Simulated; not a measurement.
# AsSe3: a trial structure relaxed, part 2 of 2

Aim: relax a trial structure of AsSe3 and see where it ends.

DFT PBE, scalar-relativistic, plane waves, PAW. The steps go on from the part before.

## Step 4: Relaxation on the finer mesh

The end of the coarse run is made exact in the group found at a tolerance of 0.06 Å and reduced to its primitive cell.

input.yaml reads:

```yaml
crystal:
  lattice:
    - [4.3382498747, 0.0, 0.0]
    - [0.0, 4.3382498747, 0.0]
    - [0.0, 0.0, 4.3382498747]
  atoms:
    - { symbol: As, position: [0.0, 0.0, 0.0] }
    - { symbol: Se, position: [0.0, 0.5, 0.5] }
    - { symbol: Se, position: [0.5, 0.0, 0.5] }
    - { symbol: Se, position: [0.5, 0.5, 0.0] }
basis:
  ecutwfc: 420
kpoints:
  mp_grid: { grid: [10, 10, 10] }
hamiltonian:
  xc: pbe
scf:
  occupations: { method: gaussian, width: 0.1 }
output:
  forces: true
  stress: true
  eigenvalues: true
  write_density: true
  write_potential: true
  elf: true
  volumetric_format: npy
relax:
  adjacent_minimum: "off"
  f_tol: 0.01
  max_steps: 80
  cell: { stress_tol: 0.05 }
```

On the command line:

```
$ dft run input.yaml --threads 1 --pin off --max-ram 2560MiB --backend cpu --events-out ev --progress --plain --runs-dir out
```

The program printed:

```text
Warning: RAYON_NUM_THREADS=1 ignored (pool sized by the plan → 1); use --threads N
Engine: dft, aarch64-unknown-linux-gnu
Pseudopotentials: kind: paw
Pseudopotential: As, paw, valence charge 15, recommended cutoff 420 eV (normal), As.paw
Pseudopotential: Se, paw, valence charge 16, recommended cutoff 420 eV (normal), Se.paw
Functional definition: PBE
  parameter kappa = 0.804
  parameter beta = 0.06672455060314922
  exchange = pbe_x(kappa = kappa, mu = beta*pi^2/3)
  correlation = pbe_c(beta = beta)
Crystal: 4 atoms, lattice volume = 81.648 Å³
Basis set: ecut = 420 eV, 1575 PW (Γ), exchange–correlation on 60×60×60 points (8 copies of the dense FFT grid, shifted against one another)
Bands: 38, of which v1, the nominal top of the filled ones, is band 32 counted from 1 (31 counted from 0)
Symmetry: 48 space group operations
Space group: Pm-3m (ITA 221), of the structure as read, at distance tolerance 4.3e-5 Å
k-points: 56 of 1000
Non-local potential: As, projectors of the file, l = 0: 2, l = 1: 2, l = 2: 3, l = 3: 1
Non-local potential: Se, projectors of the file, l = 0: 2, l = 1: 2, l = 2: 3, l = 3: 1
PAW form: soft (Blöchl's): semilocal exchange-correlation on the pseudo side does not see the compensation charge
PAW one-centre angular grid: As, 590 points (default); XC on 64 Gauss nodes
PAW one-centre angular grid: Se, 590 points (default); XC on 64 Gauss nodes
Initial density: superposition of atomic densities (neutral atoms: chi_scale 0, normalization atom), corrected by the library's trained network
Initial wavefunctions: pseudopotential atomic-orbital guess
Functional: x = pbe(κ = 0.804, μ = 0.2195149727645171), c = pbe(β = 0.06672455060314922)
SCF iter   1: F=—  HF=-21260.672117 eV  |F-HF|=—  |Δ(HF+E_count)|=         —  Δρ=2.05e-3  dr2=5.64e-3  ethr=1.77e-3  ⟨swp⟩=6.2  Hψ=7808  notcnv=0
preconditioner: auto → Kerker (q_TF=auto, 2.613 Å⁻¹)  [metal: Δε(μ)=0.029 eV  Ē_g=9.698 eV  σ=0.100 eV  W_gap=0.16  n_scr=26 (ndim 8)  ℏωp=19.7 eV  f_vac=0.000  D(μ)=4.20/eV (n_scr^D=32)]
SCF iter   2: F=—  HF=-21260.671182 eV  |F-HF|=—  |Δ(HF+E_count)|=   9.35e-4  Δρ=1.28e-3  dr2=2.33e-3  ethr=8.95e-6  ⟨swp⟩=1.6  Hψ=2713  notcnv=0  defer=1
SCF iter   3: F=—  HF=-21260.671151 eV  |F-HF|=—  |Δ(HF+E_count)|=   3.11e-5  Δρ=3.20e-4  dr2=1.58e-4  ethr=3.70e-6  ⟨swp⟩=2.1  Hψ=3793  notcnv=0  defer=1
SCF iter   4: F=—  HF=-21260.671016 eV  |F-HF|=—  |Δ(HF+E_count)|=   1.35e-4  Δρ=2.30e-4  dr2=4.67e-5  ethr=2.51e-7  ⟨swp⟩=2.0  Hψ=3792  notcnv=0  defer=1
SCF iter   5: F=—  HF=-21260.670921 eV  |F-HF|=—  |Δ(HF+E_count)|=   9.54e-5  Δρ=7.56e-5  dr2=5.27e-6  ethr=7.41e-8  ⟨swp⟩=2.2  Hψ=3652  notcnv=0  defer=1
SCF iter   6: F=—  HF=-21260.670920 eV  |F-HF|=—  |Δ(HF+E_count)|=   5.63e-7  Δρ=2.05e-5  dr2=4.23e-7  ethr=8.36e-9  ⟨swp⟩=2.0  Hψ=3820  notcnv=0  defer=1
SCF iter   7: F=—  HF=-21260.670920 eV  |F-HF|=—  |Δ(HF+E_count)|=   2.56e-7  Δρ=1.23e-5  dr2=1.17e-7  ethr=1.59e-10  ⟨swp⟩=11.4  Hψ=16424  notcnv=0
SCF iter   8: F=-21260.670920 eV  HF=-21260.670920 eV  |F-HF|=3.69e-9  |Δ(HF+E_count)|=   8.28e-8  Δρ=2.89e-6  dr2=6.94e-9  ethr=1.59e-10  ⟨swp⟩=7.1  Hψ=12014  notcnv=0
SCF 1 converged in 8 iterations: F = -21260.670920 eV  dr2 = 6.94e-9
relax step   1: F+E_penalty+E_count = -21260.67092016 eV  Δ(F+E_penalty+E_count) = +0.000e0 eV  max|allowed force component| = 5.226e-30 eV/Å  Δτ_max = 0.0000 Å  P = -0.563 GPa  Ω = 81.648 Å³  (8 SCF iters, dr2 threshold 1.00e-7 eV, accepted)
Crystal: 4 atoms, lattice volume = 80.579 Å³
Initial density: handed on by an earlier stage of this run
Initial wavefunctions: those handed on with the density
iter 1 solved again at ethr=1.65e-6 eV; its pass at ethr=3.10e-3 eV (dr2=1.04e-3 eV) is discarded
SCF iter   1: F=—  HF=-21260.671990 eV  |F-HF|=—  |Δ(HF+E_count)|=         —  Δρ=6.33e-4  dr2=1.03e-3  ethr=1.65e-6  ⟨swp⟩=2.1  Hψ=9066  notcnv=0
preconditioner: auto → Kerker (q_TF=auto, 2.619 Å⁻¹)  [metal: Δε(μ)=0.018 eV  Ē_g=9.760 eV  σ=0.100 eV  W_gap=0.10  n_scr=26 (ndim 8)  ℏωp=19.8 eV  f_vac=0.000  D(μ)=4.25/eV (n_scr^D=32)]
SCF iter   2: F=—  HF=-21260.671824 eV  |F-HF|=—  |Δ(HF+E_count)|=   1.65e-4  Δρ=2.40e-4  dr2=1.57e-4  ethr=1.63e-6  ⟨swp⟩=1.3  Hψ=2147  notcnv=0
SCF iter   3: F=—  HF=-21260.671698 eV  |F-HF|=—  |Δ(HF+E_count)|=   1.27e-4  Δρ=9.93e-5  dr2=1.63e-5  ethr=2.50e-7  ⟨swp⟩=2.0  Hψ=2660  notcnv=0
SCF iter   4: F=—  HF=-21260.671694 eV  |F-HF|=—  |Δ(HF+E_count)|=   3.32e-6  Δρ=5.53e-5  dr2=2.46e-6  ethr=2.59e-8  ⟨swp⟩=2.0  Hψ=2960  notcnv=0
SCF iter   5: F=-21260.671694 eV  HF=-21260.671694 eV  |F-HF|=2.20e-8  |Δ(HF+E_count)|=   3.80e-7  Δρ=1.12e-5  dr2=1.32e-7  ethr=6.35e-10  ⟨swp⟩=9.3  Hψ=16535  notcnv=0
SCF 2 converged in 5 iterations: F = -21260.671694 eV  dr2 = 1.32e-7
  Residual-converged pass: ⟨swp⟩=1.0  Hψ=2352  notcnv=0  max |occ|·‖R‖ = 7.0e-9 eV (tolerance 1.0e-8 eV)  dr2=1.32e-7  dr2_onsite=1.40e-8  max |Δocc| = 3.0e-13
relax step   2: F+E_penalty+E_count = -21260.67169391 eV  Δ(F+E_penalty+E_count) = -7.737e-4 eV  max|allowed force component| = 1.027e-30 eV/Å  Δτ_max = 0.0000 Å  P = +0.370 GPa  Ω = 80.579 Å³  energy of the carried Pulay correction = +9.280e-5 eV  (5 SCF iters, dr2 threshold 4.00e-7 eV, accepted)
Crystal: 4 atoms, lattice volume = 80.999 Å³
iter 1 solved again at ethr=2.57e-7 eV; its pass at ethr=3.10e-3 eV (dr2=1.62e-4 eV) is discarded
SCF iter   1: F=—  HF=-21260.672261 eV  |F-HF|=—  |Δ(HF+E_count)|=         —  Δρ=2.50e-4  dr2=1.61e-4  ethr=2.57e-7  ⟨swp⟩=2.0  Hψ=9037  notcnv=0
preconditioner: auto → Kerker (q_TF=auto, 2.616 Å⁻¹)  [metal: Δε(μ)=0.026 eV  Ē_g=9.736 eV  σ=0.100 eV  W_gap=0.14  n_scr=26 (ndim 8)  ℏωp=19.8 eV  f_vac=0.000  D(μ)=4.24/eV (n_scr^D=32)]
SCF iter   2: F=—  HF=-21260.672139 eV  |F-HF|=—  |Δ(HF+E_count)|=   1.22e-4  Δρ=9.44e-5  dr2=2.41e-5  ethr=2.55e-7  ⟨swp⟩=1.3  Hψ=2147  notcnv=0
SCF iter   3: F=—  HF=-21260.672134 eV  |F-HF|=—  |Δ(HF+E_count)|=   5.38e-6  Δρ=3.79e-5  dr2=2.24e-6  ethr=3.82e-8  ⟨swp⟩=2.0  Hψ=2688  notcnv=0
SCF iter   4: F=-21260.672133 eV  HF=-21260.672133 eV  |F-HF|=9.64e-8  |Δ(HF+E_count)|=   4.69e-7  Δρ=2.07e-5  dr2=3.05e-7  ethr=5.42e-10  ⟨swp⟩=9.1  Hψ=15620  notcnv=0
SCF 3 converged in 4 iterations: F = -21260.672133 eV  dr2 = 3.05e-7
  Residual-converged pass: ⟨swp⟩=1.0  Hψ=2352  notcnv=0  max |occ|·‖R‖ = 7.0e-9 eV (tolerance 1.0e-8 eV)  dr2=3.05e-7  dr2_onsite=2.01e-8  max |Δocc| = 3.9e-11
relax step   3: F+E_penalty+E_count = -21260.67213316 eV  Δ(F+E_penalty+E_count) = -4.392e-4 eV  max|allowed force component| = 3.517e-30 eV/Å  Δτ_max = 0.0000 Å  P = -0.005 GPa  Ω = 80.999 Å³  energy of the carried Pulay correction = +5.618e-5 eV  (4 SCF iters, dr2 threshold 3.41e-7 eV, accepted)
Initial wavefunctions: pseudopotential atomic-orbital guess (no wavefunctions were taken with the density)
iter 1 solved again at ethr=2.06e-8 eV; its pass at ethr=3.10e-3 eV (dr2=1.30e-5 eV) is discarded
SCF iter   1: F=—  HF=-21260.672173 eV  |F-HF|=—  |Δ(HF+E_count)|=         —  Δρ=2.18e-5  dr2=3.26e-7  ethr=2.06e-8  ⟨swp⟩=2.9  Hψ=13037  notcnv=0
preconditioner: auto → Kerker (q_TF=auto, 2.616 Å⁻¹)  [metal: Δε(μ)=0.024 eV  Ē_g=9.736 eV  σ=0.100 eV  W_gap=0.13  n_scr=26 (ndim 8)  ℏωp=19.8 eV  f_vac=0.000  D(μ)=4.24/eV (n_scr^D=32)]
SCF iter   2: F=—  HF=-21260.672076 eV  |F-HF|=—  |Δ(HF+E_count)|=   9.71e-5  Δρ=1.38e-5  dr2=1.71e-7  ethr=5.17e-10  ⟨swp⟩=2.3  Hψ=3671  notcnv=0
SCF iter   3: F=—  HF=-21260.672076 eV  |F-HF|=—  |Δ(HF+E_count)|=   2.51e-8  Δρ=4.15e-6  dr2=2.03e-8  ethr=2.72e-10  ⟨swp⟩=2.6  Hψ=2949  notcnv=0
SCF iter   4: F=—  HF=-21260.672076 eV  |F-HF|=—  |Δ(HF+E_count)|=   5.36e-9  Δρ=1.44e-6  dr2=2.30e-9  ethr=3.23e-11  ⟨swp⟩=2.1  Hψ=3175  notcnv=0
SCF iter   5: F=—  HF=-21260.672076 eV  |F-HF|=—  |Δ(HF+E_count)|=  2.26e-10  Δρ=6.14e-7  dr2=3.25e-10  ethr=3.65e-12  ⟨swp⟩=2.0  Hψ=3034  notcnv=0
SCF iter   6: F=—  HF=-21260.672076 eV  |F-HF|=—  |Δ(HF+E_count)|=  5.09e-11  Δρ=2.21e-7  dr2=6.60e-11  ethr=1.00e-12  ⟨swp⟩=2.2  Hψ=3803  notcnv=0
SCF iter   7: F=-21260.672076 eV  HF=-21260.672076 eV  |F-HF|=3.64e-12  |Δ(HF+E_count)|=  3.64e-12  Δρ=9.80e-8  dr2=7.19e-12  ethr=1.00e-12  ⟨swp⟩=5.1  Hψ=9348  notcnv=0
SCF 4 converged in 7 iterations: F = -21260.672076 eV  dr2 = 7.19e-12
relax step   4: F+E_penalty+E_count = -21260.67207600 eV  Δ(F+E_penalty+E_count) = +5.716e-5 eV  max|allowed force component| = 4.152e-30 eV/Å  Δτ_max = 0.0000 Å  P = -0.005 GPa  Ω = 80.999 Å³  stress off target by 4.75e-3 GPa  SCF on the basis re-selected at this cell (its energy is not comparable with the rows above)  (7 SCF iters)
basis re-selected at this cell: Δ(F+E_penalty+E_count) = +5.716e-5 eV, ΔP = -0.000 GPa vs the last step (what re-selecting the basis moved, of the pressure what is left beyond the Pulay correction that the steps carried, after the strain that the cell walked since its last selection, with what the two solves' SCF thresholds leave and, on support functions, any second-order correction that the steps lacked; it is no measure of the basis error at this ecutwfc). This SCF's stress stands 4.75e-3 GPa from its target on what of the cell is left free (relax.cell.stress_tol is 5.00e-2 GPa) and its largest allowed force component is 4.15e-30 eV/Å (relax.f_tol is 1.00e-2 eV/Å): within both
SCF converged after 7 iterations
Free energy (F): -21260.672076 eV
Harris-Foulkes:  -21260.672076 eV  (|F-HF|=3.64e-12)
Internal energy: -21260.650861 eV  (E = F + TS)
E sigma→0 (E₀):  -21260.661469 eV
Entropy (-TS):   -0.021215 eV (-5.304 meV/atom)
Fermi energy:    11.283663 eV
--- Per-component energies (eV) ---
  E_band       = -1248.395111
  E_kinetic    = 451.105456
  E_local      = -7690.449196  (includes V_loc(G=0)·N_el)
  E_nonlocal   = -2453.368217
  E_hartree    = 3964.924390
  E_xc         = -389.191327
  E_vxc        = -370.309956  (∫ρ·V_xc dr)
  E_paw        = -7570.633915  (= ΣΔE_a)
  E_vpaw       = 884.779977  (= ΣTr[D̂ρ^β])
  E_aug_tail   = -0.001785  (compensation charges beyond the density's cutoff)
  E_ewald      = -7573.036268
  E_smearing   = -0.021215  (= −TS)
  E_closure    = 0.000000  (closes the sum)
  Σ components = -21260.672076   (vs F -21260.672076, Δ=0.00e0)
--- Forces (eV/Å), atoms counted from 1 ---
  atom   1  As    -0.00000000     0.00000000     0.00000000
  atom   2  Se     0.00000000    -0.00000000     0.00000000
  atom   3  Se    -0.00000000    -0.00000000     0.00000000
  atom   4  Se     0.00000000    -0.00000000     0.00000000
  max |Σ_I F_I| component: 5.48e-30 eV/Å
--- Stress (GPa, compression-positive) ---
       -0.004751       0.000000      -0.000000
        0.000000      -0.004751       0.000000
       -0.000000       0.000000      -0.004751
  P = ⅓ Tr σ = -0.0048 GPa (-0.048 kbar)
--- Band table (eV; the first three rows and the last of 56) ---
  k-point 0: bands = ["-37.0821", "-37.0821", "-37.0821", "-37.0818", "-37.0745", "-37.0745", "-37.0710", "-37.0710", "-37.0686", "-37.0686", "-37.0686", "-37.0674", "-37.0674", "-37.0674", "-37.0635", "-25.1299", "-25.1299", "-25.1293", "-25.1293", "-25.1293", "-4.5901", "-0.3866", "-0.3866", "1.8316", "5.4945", "5.4945", "5.4945", "10.3615", "10.3615", "10.3615", "11.0871", "11.0871", "11.0871", "14.9661", "14.9661", "14.9661", "16.1025", "16.1025"]
  k-point 1: bands = ["-37.0821", "-37.0818", "-37.0818", "-37.0816", "-37.0747", "-37.0745", "-37.0710", "-37.0709", "-37.0686", "-37.0686", "-37.0686", "-37.0678", "-37.0678", "-37.0674", "-37.0636", "-25.1299", "-25.1298", "-25.1294", "-25.1294", "-25.1293", "-4.5244", "-0.5437", "-0.3747", "1.7285", "5.5683", "5.5683", "5.8487", "10.1756", "10.2172", "10.2172", "10.8652", "11.0068", "11.0068", "14.6525", "14.7833", "14.7833", "16.3138", "16.4740"]
  k-point 2: bands = ["-37.0821", "-37.0812", "-37.0807", "-37.0807", "-37.0751", "-37.0745", "-37.0710", "-37.0704", "-37.0689", "-37.0689", "-37.0687", "-37.0685", "-37.0685", "-37.0674", "-37.0641", "-25.1298", "-25.1297", "-25.1294", "-25.1294", "-25.1293", "-4.3290", "-0.9879", "-0.3432", "1.5719", "5.7886", "5.7886", "6.7200", "9.6601", "9.6601", "9.7540", "10.3774", "11.0600", "11.0600", "13.8708", "14.3211", "14.3211", "16.7811", "17.4301"]
  k-point 55: bands = ["-37.0793", "-37.0793", "-37.0793", "-37.0765", "-37.0765", "-37.0765", "-37.0735", "-37.0735", "-37.0735", "-37.0715", "-37.0675", "-37.0675", "-37.0653", "-37.0653", "-37.0653", "-25.1296", "-25.1296", "-25.1296", "-25.1292", "-25.1292", "-1.6398", "-1.6398", "-1.6398", "0.7668", "4.4907", "4.6398", "4.6398", "4.6398", "12.9701", "12.9701", "12.9701", "13.0236", "13.0236", "14.3895", "14.3895", "14.3895", "19.7538", "19.7538"]
--- Relaxed structure (3 steps of the walk, 3 accepted, 1 SCFs on fresh bases) ---
  F+E_penalty+E_count = -21260.67207600 eV   max|allowed force component| = 4.152e-30 eV/Å   (the final SCF, on the basis selected at the relaxed cell)
  cell:  # Å, volume = 80.9994 Å³
    - [4.326737591632458, 1.2839532962581572e-34, 1.2839532962581572e-34]
    - [2.5679065925163143e-34, 4.326737591632458, -1.2839532962581572e-34]
    - [0.0, -1.2839532962581572e-34, 4.326737591632458]
  atoms:
    - { symbol: As, position: [-3.179269854901577e-36, 6.14177131059658e-37, -2.456708524241366e-37] }
    - { symbol: Se, position: [1.1560981290293322e-37, 0.49999999999999994, 0.49999999999999994] }
    - { symbol: Se, position: [0.49999999999999994, -4.263111850878959e-37, 0.49999999999999994] }
    - { symbol: Se, position: [0.49999999999999994, 0.49999999999999994, -7.225613306607097e-38] }
```

It took 40 s on 1 thread of Arm Neoverse V2, shared host; peak memory 0.43 GiB.

Step by step:

```csv
step,energy from step 1 (eV/cell),largest force component (eV/Å),pressure (GPa),volume (Å³)
1,0.0000,0.0000,-0.56,81.65
2,-0.0008,0.0000,0.37,80.58
3,-0.0012,0.0000,0.00,81.00
4,-0.0012,0.0000,0.00,81.00
```

Step 1 is the start. Step 4 repeats the geometry before it on a plane-wave basis chosen anew for that cell, so its energy need not be comparable with the rows above.

|  | before | after | change |
| --- | --- | --- | --- |
| a (Å) | 4.338 | 4.327 | -0.3 % |
| b (Å) | 4.338 | 4.327 | -0.3 % |
| c (Å) | 4.338 | 4.327 | -0.3 % |
| volume (Å³/atom) | 20.41 | 20.25 | -0.8 % |
| shortest distance (Å) | 3.068 | 3.059 | -0.3 % |
| space group (0.01 Å) | Pm-3m | Pm-3m | same |

The run keeps the 48 symmetry operations of the start, so it could not have lowered the symmetry.

Density in a lattice plane of the grid's cell (edges 4.33 and 4.33 Å, at 0.000 of the third edge), which holds As and Se.

Values in e/Å³, 12 rows by 12 columns:
```
13.76  5.92  1.02  0.29  0.13  0.08  0.08  0.08  0.13  0.29  1.02  5.92
 1.77  1.02  0.43  0.22  0.15  0.14  0.15  0.14  0.15  0.22  0.43  1.02
 0.34  0.29  0.22  0.19  0.25  0.35  0.41  0.35  0.25  0.19  0.22  0.29
 0.13  0.13  0.15  0.25  0.51  1.08  1.77  1.08  0.51  0.25  0.15  0.13
 0.08  0.08  0.14  0.35  1.08  5.91 15.17  5.91  1.08  0.35  0.14  0.08
 0.07  0.08  0.15  0.41  1.77 15.17 45.34 15.17  1.77  0.41  0.15  0.08
 0.08  0.08  0.14  0.35  1.08  5.91 15.17  5.91  1.08  0.35  0.14  0.08
 0.13  0.13  0.15  0.25  0.51  1.08  1.77  1.08  0.51  0.25  0.15  0.13
 0.34  0.29  0.22  0.19  0.25  0.35  0.41  0.35  0.25  0.19  0.22  0.29
 1.77  1.02  0.43  0.22  0.15  0.14  0.15  0.14  0.15  0.22  0.43  1.02
13.76  5.92  1.02  0.29  0.13  0.08  0.08  0.08  0.13  0.29  1.02  5.92
33.78 13.76  1.77  0.34  0.13  0.08  0.07  0.08  0.13  0.34  1.77 13.76
```
Columns run along the first of these edges and rows up along the second, over one cell in 12 and 12 even steps from the bottom left corner. Atoms in the plane (fractional): As at (1.00, 1.00), Se at (0.50, 0.50).

ELF in the same plane.

Ten even steps from '0' (0.05) to '9' (0.78):
```
334677642100000124677643
446787642100000124678764
777876532222222223567877
887765333455555433356778
766543345788888754334566
444323468999999986432344
211124689999999998642111
000125799987678999752100
000136899863236899863100
000136899852125899863100
000136899863236899863100
000125799987678999752100
211124689999999998642111
444323468999999986432344
766543345788888754334566
887765333455555433356778
777876532222222223567877
446787642100000124678764
334677642100000124677643
633578752100000125787533
```
Columns run along the first of these edges and rows up along the second, over one cell in 24 and 20 even steps from the bottom left corner. Atoms in the plane (fractional): As at (1.00, 1.00), Se at (0.50, 0.50).

Both are smooth fields of the valence electrons: close to the nuclei they are not physical.

Outside the cores ELF peaks at 0.79 in the shell around Se, 0.8 Å from Se; 0.65 in the shell around As, 0.8 Å from As.

## Step 5: Summary of results

This closing draws on all 2 parts. Changes of volume or cell count from the first structure of part 1.

| quantity | value |
| --- | --- |
| symmetry at the end (tolerance 0.05 Å) | space group Pm-3m (No. 221) |
| conventional cell | a = 4.327 Å, b = 4.327 Å, c = 4.327 Å, α = 90.00°, β = 90.00°, γ = 90.00° |
| volume | 20.25 Å³/atom |
| energy over the elements | +0.68 eV/atom |
| gap on the mesh | none (metal) |

What this shows: The space group Pm-3m (No. 221) is kept, and the volume per atom shrinks by 24.9 % from the first guess. With a positive formation energy it can't be a ground state. No finished test with a distortion of lower symmetry is shown, so the end may be a saddle point. Spin polarisation is off in the runs that give these values; a magnetic solution could lie lower.
